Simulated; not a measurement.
C3H8Si, SMILES C=C(C)[SiH3]: vertical energies of changing the electron count, run with an electronic-structure code, Python API.

Input file `c3h8si.xyz`:
```text
12

C     0.40000    1.52000    0.29900
C    -0.01380    0.27780    0.11570
C    -1.13650   -0.35030    0.91990
Si    0.87470   -0.82540   -1.14290
H     1.14240    2.02490   -0.31540
H    -0.13620    2.21160    1.02460
H    -1.89410   -0.69950    0.29700
H    -1.49650    0.37470    1.64260
H    -0.71790   -1.18420    1.55340
H     1.41000   -1.99820   -0.42270
H     1.84650   -0.09350   -1.85340
H    -0.20160   -1.31310   -2.08380
```

The script, `ip.py`:
```python
# -*- coding: utf-8 -*-
'''Removing and adding an electron on C3H8Si at fixed geometry.'''

import logging
import sys

import dft as az

logging.basicConfig(stream=sys.stdout, format='%(name)s: %(message)s')
logger = logging.getLogger('c3h8si')
logger.setLevel(logging.INFO)


def energy(molecule, charge=0, unpaired=0):
    calc = (
        molecule.calculation()
        .basis(gaussian='def2-SVPD')  # the orbital basis, by name
        .functional('pbe')
    )
    if charge:
        calc = calc.charge(charge)
    if unpaired:
        calc = calc.spin('collinear', total=unpaired)
    return calc.run(threads=1, backend='cpu').report['free_energy_ev']


def main():
    system = az.Crystal.molecule_from_extxyz('c3h8si.xyz')

    # total-energy differences at one geometry
    parent = energy(system, 0, 0)
    cation = energy(system, 1, 1)
    logger.info(f'E(N)   = {parent:.5f} eV')
    logger.info(f'E(N-1) = {cation:.5f} eV  (1 unpaired)')
    logger.info(f'vertical ionisation energy {cation - parent:.3f} eV')
    anion = energy(system, -1, 1)
    logger.info(f'E(N+1) = {anion:.5f} eV  (1 unpaired)')
    logger.info(f'vertical electron affinity {parent - anion:.3f} eV' + ('' if anion < parent else ' (unbound in this basis)'))
    logger.info(f'fundamental gap IP - EA = {cation + anion - 2 * parent:.3f} eV')


if __name__ == '__main__':
    main()
```

What does it cost to change the electron count at this fixed geometry?

At this unrelaxed geometry removing an electron costs 9.55 eV and an added one is unbound in this basis (by 1.38 eV).

What the script printed:

```console
$ python ip.py
c3h8si: E(N)   = -11104.64464 eV
c3h8si: E(N-1) = -11095.09741 eV  (1 unpaired)
c3h8si: vertical ionisation energy 9.547 eV
c3h8si: E(N+1) = -11103.26088 eV  (1 unpaired)
c3h8si: vertical electron affinity -1.384 eV (unbound in this basis)
c3h8si: fundamental gap IP - EA = 10.931 eV
```

Caveats:
- Total energies depend on the basis set; only differences at equal settings carry meaning.
- The geometry is a force-field or estimated start, not a minimum of this method, and the basis set is short of its limit. All parts are taken at fixed geometry, without zero-point energy. At an unrelaxed start these energies can be a whole eV from those at the minimum, and a small affinity can change sign.
- A negative electron affinity means that the anion is unbound here; its size hangs on the basis and tends to about zero as the basis grows, and so does its part in any gap built on it.
- Hardware and time: 68 s on 1 thread of Arm Neoverse V1, with other jobs on the host, peak memory 0.46 GiB.

(A comment or docstring line of the script was reworded after the run, the code is as it ran; lines on the test bed's own set-up are left out of the output.)
